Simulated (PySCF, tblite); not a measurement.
**C₆H₁₃BrSi: geometry, infrared bands and NMR shifts**

Wanted: the infrared bands and NMR shifts of C₆H₁₃BrSi (`BrC[SiH2]C1CCCC1`), by calculation.

Programs: tblite 0.8.0 and PySCF 2.14.0, with density-fitted response routines of our own. Each step states its level of theory. These are calculated values for one molecule in the gas phase, unless marked as measured. Atoms are numbered from 0 throughout.

### 1 The starting structure

21 atoms, charge 0, multiplicity 1; geometry from: force field or distance geometry start.

Bonds of the start (Å): Br0–C1 1.95, C1–Si2 1.86, Si2–C3 1.86, C3–C4 1.50, C4–C5 1.52, C5–C6 1.52, C6–C7 1.52, C7–C3 1.52, C1–H8 1.11, C1–H9 1.14, Si2–H10 1.47, Si2–H11 1.47, C3–H12 1.13, C4–H13 1.11, C4–H14 1.12, C5–H15 1.09, C5–H16 1.12, C6–H17 1.11, C6–H18 1.11, C7–H19 1.12, C7–H20 1.09.

### 2 Optimising the geometry with GFN2-xTB

The job: settings as JSON, then the geometry in Å.

```
{"job": {"kind": "relax", "xc": "GFN2-xTB", "basis": "xTB"}, "charge": 0, "multiplicity": 1}
Br     4.500200    -0.641000    -0.521900
C      2.678500    -1.079600     0.033000
Si     1.794800     0.549800     0.162700
C     -0.000600     0.357700     0.612400
C     -0.886800     1.359400    -0.073300
C     -2.258400     0.781100     0.217200
C     -2.023800    -0.674400    -0.160600
C     -0.572800    -0.976500     0.160100
H      2.217500    -1.753500    -0.723900
H      2.716500    -1.604900     1.038900
H      2.515200     1.357600     1.155300
H      1.820700     1.219500    -1.145300
H     -0.146900     0.366200     1.735600
H     -0.725800     2.356000     0.387200
H     -0.683400     1.418300    -1.174300
H     -3.059600     1.244600    -0.354300
H     -2.385300     0.889800     1.325400
H     -2.259900    -0.756900    -1.244400
H     -2.729600    -1.283500     0.435800
H     -0.483900    -1.728400     0.989400
H     -0.035500    -1.384200    -0.700700
```

Command:

```sh
OMP_NUM_THREADS=1 python probes_run.py task.json out
```

This one command runs all jobs of the session in turn.

**Question.** This job is followed by: GFN2-xTB harmonic vibrations, gas phase; GIAO PBE0/pcSseg-1 NMR shielding, non-relativistic, gas phase. What will the session give for the following? strongest single infrared mode (GFN2-xTB); zero-point energy (GFN2-xTB); ¹³C shifts against TMS (PBE0/pcSseg-1, means over atoms taken as alike); ¹H shifts against TMS (PBE0/pcSseg-1, means over atoms taken as alike); ⁷⁹Br shifts against HBr (PBE0/pcSseg-1); ²⁹Si shifts against TMS (PBE0/pcSseg-1).

As calculated:

```
                                                               quantity                                         value
                              strongest single infrared mode (GFN2-xTB)                         2254 cm⁻¹, 320 km/mol
                                           zero-point energy (GFN2-xTB)                                108.6 kcal/mol
¹³C shifts against TMS (PBE0/pcSseg-1, means over atoms taken as alike)                    33.1, 28.9, 28.0, 20.6 ppm
 ¹H shifts against TMS (PBE0/pcSseg-1, means over atoms taken as alike)  4.12, 2.66, 1.83, 1.78, 1.65, 1.12, 0.73 ppm
                                ⁷⁹Br shifts against HBr (PBE0/pcSseg-1)                                       167 ppm
                                ²⁹Si shifts against TMS (PBE0/pcSseg-1)                                     -26.1 ppm
```

The optimisation took 110 steps and gained 0.452 eV; among the close pairs (by a distance rule), C1–Si2 changed most, from 1.858 to 1.910 Å. All 57 modes are real, so the xTB geometry is a minimum. The strongest single mode, at 2254 cm⁻¹, moves mainly H11. GFN2-xTB is a fitted tight-binding method: band positions and strengths are rough. Its intensities can rank the bands wrongly. C1 stands next to heavy halogen, whose spin-orbit shielding this run leaves out, so the computed shift lies too far downfield, most of all for carbon beside Br or I. At PBE0/pcSseg-1: The largest span, 944 ppm, is at Br0, where the paramagnetic term is -664 ppm. Spin-orbit coupling is left out, which matters for shieldings and couplings at and beside the heavy atoms.

Wall-clock with 21 atoms in the input: PBE0/pcSseg-1 NMR shielding in PySCF, 53 s, on one thread of Arm Neoverse V2. The hosts were shared with other jobs.
